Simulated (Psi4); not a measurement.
# AlSiNH6O (SMILES O[SiH2][NH][AlH2]) at HF/STO-3G

What is the energy change on altering one bond length of AlSiNH6O at HF/STO-3G? 

The calculation is run with Psi4 1.11.

2 further runs of the same task are left out: 1 that didn't finish, 1 set aside as unsound or not needed.

## (1) The system as given

AlSiNH6O: 10 atoms, total charge 0, spin state singlet. SMILES: `O[SiH2][NH][AlH2]`. The coordinates come from a PBE0-D4/def2-TZVP relaxation. This is one conformer, not always the lowest.

Bond lengths: O1–Si2 1.650 Å, Si2–N3 1.711 Å, N3–Al4 1.785 Å, O1–H5 0.958 Å, Si2–H6 1.486 Å, Si2–H7 1.491 Å, N3–H8 1.013 Å, Al4–H9 1.580 Å, Al4–H10 1.583 Å. Some angles: O1–Si2–N3 109.6°, Si2–N3–Al4 128.8°, O1–Si2–H6 111.3°, O1–Si2–H7 107.7°, N3–Si2–H6 106.5°, N3–Si2–H7 112.1°, Si2–O1–H5 117.1°, Si2–N3–H8 114.7°, Al4–N3–H8 116.5°, N3–Al4–H9 118.3°.

## (2) Energy and forces at HF/STO-3G

Input file job.inp:

```
memory 2200 mb

molecule {
  0 1
  O     -1.817400    -0.693800    -1.056500
  Si    -0.576600     0.373900    -0.851600
  N      0.693300    -0.382300     0.009600
  Al     1.233300    -0.094800     1.686300
  H     -2.399800    -0.547900    -1.803100
  H     -1.000200     1.543800    -0.039500
  H     -0.142800     0.831300    -2.203200
  H      1.159400    -1.127800    -0.493000
  H      0.508400     1.030600     2.525200
  H      2.425400    -0.984200     2.228700
  symmetry c1
  no_reorient
  no_com
}

set basis STO-3G
set puream true
set e_convergence 1e-09
set d_convergence 1e-08
set scf_type pk

E, wfn = gradient('hf', return_wfn=True)
oeprop(wfn, 'DIPOLE', 'MAYER_INDICES', 'MULLIKEN_CHARGES')
print_variables()
```

Launch:

```console
psi4 job.inp job.out -n 1
```

job.out:

```text
[...]
  Running in c1 symmetry.
[...]
  Nuclear repulsion =  207.762866418243419
[...]
  Multiplicity = 1
[...]
  Nalpha       = 24
  Nbeta        = 24
[...]
    Number of basis functions: 34
[...]
   @RHF iter   1:  -655.64832591524680   -3.40683e+00   1.03881e-02 ADIIS/DIIS
[...]
   @RHF iter  10:  -655.74345349401017   -1.47793e-12   5.30812e-09 DIIS
[...]
    Orbital Energies [Eh]
    ---------------------
    Doubly Occupied:
       1A    -68.010751     2A    -57.788081     3A    -20.152020
       4A    -15.159040     5A     -5.986786     6A     -4.714038
       7A     -4.012909     8A     -4.012244     9A     -4.012076
      10A     -2.942992    11A     -2.941458    12A     -2.941170
      13A     -1.222075    14A     -0.998128    15A     -0.656908
      16A     -0.541471    17A     -0.526683    18A     -0.466822
      19A     -0.440152    20A     -0.372734    21A     -0.353932
      22A     -0.334256    23A     -0.328916    24A     -0.278848
[...]
  @RHF Final Energy:  -655.74345349401017
   => Energetics <=
    Nuclear Repulsion Energy =            207.7628664182434193
    One-Electron Energy =               -1328.6236593216183337
    Two-Electron Energy =                 465.1173394093647744
    Total Energy =                       -655.7434534940100548
[...]
  -Total Gradient:
     Atom            X                  Y                   Z
    ------   -----------------  -----------------  -----------------
       1       -0.004179917713     0.023800371502    -0.030295497654
       2       -0.009872781790    -0.040757334766     0.017210964452
       3       -0.006227624403    -0.011475807272    -0.036323833180
       4       -0.004862982575     0.001409453169    -0.007733759522
       5        0.010212427175    -0.013802589431     0.023692800283
       6       -0.006616505586     0.023608121314     0.019169877965
       7        0.009061409546     0.007332297182    -0.028902993078
       8       -0.001445372274     0.003773382474     0.003396993015
       9       -0.021487929941     0.033016429064     0.024573110958
      10        0.035419277566    -0.026904323233     0.015212336769
[...]
 Multipole Moments:
 ------------------------------------------------------------------------------------
     Multipole            Electronic (a.u.)      Nuclear  (a.u.)        Total (a.u.)
 ------------------------------------------------------------------------------------
 L = 1.  Multiply by 2.5417464519 to convert [e a0] to [Debye]
 Dipole X            :          2.3784939           -2.2208061            0.1576878
 Dipole Y            :          6.7736222           -6.5734123            0.2002098
 Dipole Z            :         -3.7457838            3.4578209           -0.2879630
 Magnitude           :                                                    0.3845414
[...]
  Mulliken Charges: (a.u.)
   Center  Symbol    Alpha    Beta     Spin     Total
       1     O     4.25660  4.25660  0.00000 -0.51320
       2    SI     6.50542  6.50542  0.00000  0.98917
       3     N     3.88335  3.88335  0.00000 -0.76670
       4    AL     6.02341  6.02341  0.00000  0.95318
       5     H     0.41714  0.41714  0.00000  0.16572
       6     H     0.59472  0.59472  0.00000 -0.18944
       7     H     0.59850  0.59850  0.00000 -0.19700
       8     H     0.44119  0.44119  0.00000  0.11762
       9     H     0.63917  0.63917  0.00000 -0.27835
      10     H     0.64049  0.64049  0.00000 -0.28099
[...]
```

It took 2.6 s on 1 thread of AMD EPYC 7R43 (Zen 3), shared host; peak memory 0.18 GiB.

## (3) The distorted shape: a single-point energy at HF/STO-3G

Input file job.in:

```
memory 2.2 GB

molecule m {
  O     -1.957252    -0.470114    -0.905696
  Si    -0.716452     0.597586    -0.700796
  N      0.553448    -0.158614     0.160404
  Al     1.093448     0.128886     1.837104
  H     -2.539652    -0.324214    -1.652296
  H     -1.140052     1.767486     0.111304
  H     -0.282652     1.054986    -2.052396
  H      1.159400    -1.127800    -0.493000
  H      0.368548     1.254286     2.676004
  H      2.285548    -0.760514     2.379504
  symmetry c1
}

set {
  basis         STO-3G
  reference     rhf
  puream        true
  e_convergence 1e-09
  d_convergence 1e-08
  scf_type      pk
}

e, wfn = energy('hf', return_wfn=True)
oeprop(wfn, 'LOWDIN_CHARGES', 'DIPOLE', 'MULLIKEN_CHARGES', title='HF')
print_variables()
```

Launch:

```console
psi4 -n 1 job.in job.out
```

job.out:

```text
[...]
  Running in c1 symmetry.
[...]
  Nuclear repulsion =  206.269179617026509
[...]
  Multiplicity = 1
[...]
  Nalpha       = 24
  Nbeta        = 24
[...]
    Number of basis functions: 34
[...]
   @RHF iter   1:  -655.58179906812222   -3.56510e+00   1.07217e-02 ADIIS/DIIS
[...]
   @RHF iter  11:  -655.68603038051924   -7.95808e-13   4.42150e-09 DIIS
[...]
    Orbital Energies [Eh]
    ---------------------
    Doubly Occupied:
       1A    -68.013977     2A    -57.791141     3A    -20.152982
       4A    -15.171107     5A     -5.990100     6A     -4.717138
       7A     -4.016361     8A     -4.015401     9A     -4.015389
      10A     -2.946028    11A     -2.944680    12A     -2.944200
      13A     -1.222676    14A     -0.960263    15A     -0.646828
      16A     -0.539060    17A     -0.502456    18A     -0.459398
      19A     -0.418494    20A     -0.368803    21A     -0.349789
      22A     -0.334618    23A     -0.327617    24A     -0.274961
[...]
  @RHF Final Energy:  -655.68603038051924
   => Energetics <=
    Nuclear Repulsion Energy =            206.2691796170265093
    One-Electron Energy =               -1325.6634845307517026
    Two-Electron Energy =                 463.7082745332058948
    Total Energy =                       -655.6860303805192416
[...]
 Multipole Moments:
 ------------------------------------------------------------------------------------
     Multipole            Electronic (a.u.)      Nuclear  (a.u.)        Total (a.u.)
 ------------------------------------------------------------------------------------
 L = 1.  Multiply by 2.5417464519 to convert [e a0] to [Debye]
 Dipole X            :          0.5434442           -0.4411407            0.1023035
 Dipole Y            :         -0.7186900            0.9994667            0.2807767
 Dipole Z            :          1.5450919           -1.7853665           -0.2402746
 Magnitude           :                                                    0.3834494
[...]
  Mulliken Charges: (a.u.)
   Center  Symbol    Alpha    Beta     Spin     Total
       1     O     4.25611  4.25611  0.00000 -0.51223
       2    SI     6.50704  6.50704  0.00000  0.98591
       3     N     3.84745  3.84745  0.00000 -0.69490
       4    AL     6.02456  6.02456  0.00000  0.95088
       5     H     0.41693  0.41693  0.00000  0.16614
       6     H     0.59305  0.59305  0.00000 -0.18609
       7     H     0.59767  0.59767  0.00000 -0.19534
       8     H     0.47986  0.47986  0.00000  0.04028
       9     H     0.63754  0.63754  0.00000 -0.27508
      10     H     0.63978  0.63978  0.00000 -0.27956
[...]
```

It took 2.1 s on 1 thread of AMD EPYC 7R43 (Zen 3), shared host; peak memory 0.18 GiB.

## (4) Summary of results

At HF/STO-3G:

| quantity | value |
| --- | --- |
| first shape: total energy | -655.74345 Eh |
| first shape: dipole moment | 0.98 D |
| first shape: HOMO energy | -7.59 eV |
| first shape: LUMO energy | 9.61 eV |
| first shape: HOMO–LUMO gap | 17.20 eV |
| first shape: largest force on an atom | 2.417 eV/Å |
| distorted shape: total energy | -655.68603 Eh |
| distorted shape: dipole moment | 0.97 D |
| distorted shape: HOMO energy | -7.48 eV |
| distorted shape: LUMO energy | 9.56 eV |
| distorted shape: HOMO–LUMO gap | 17.04 eV |
| energy change with the N3–H8 bond stretched from 1.013 to 1.317 Å | 1.563 eV |

What this shows: With the N3–H8 bond stretched from 1.013 to 1.317 Å the energy rises by 1.56 eV (36 kcal/mol). The first shape isn't relaxed at this level, so the change isn't measured from a minimum. The minimal basis adds a large error of its own. The largest force (first shape) is 2.42 eV/Å: the shape isn't a stationary point for this species at this level. Mulliken charges (first shape) run from -0.77 on N3 to +0.99 on Si2; they depend strongly on the basis.
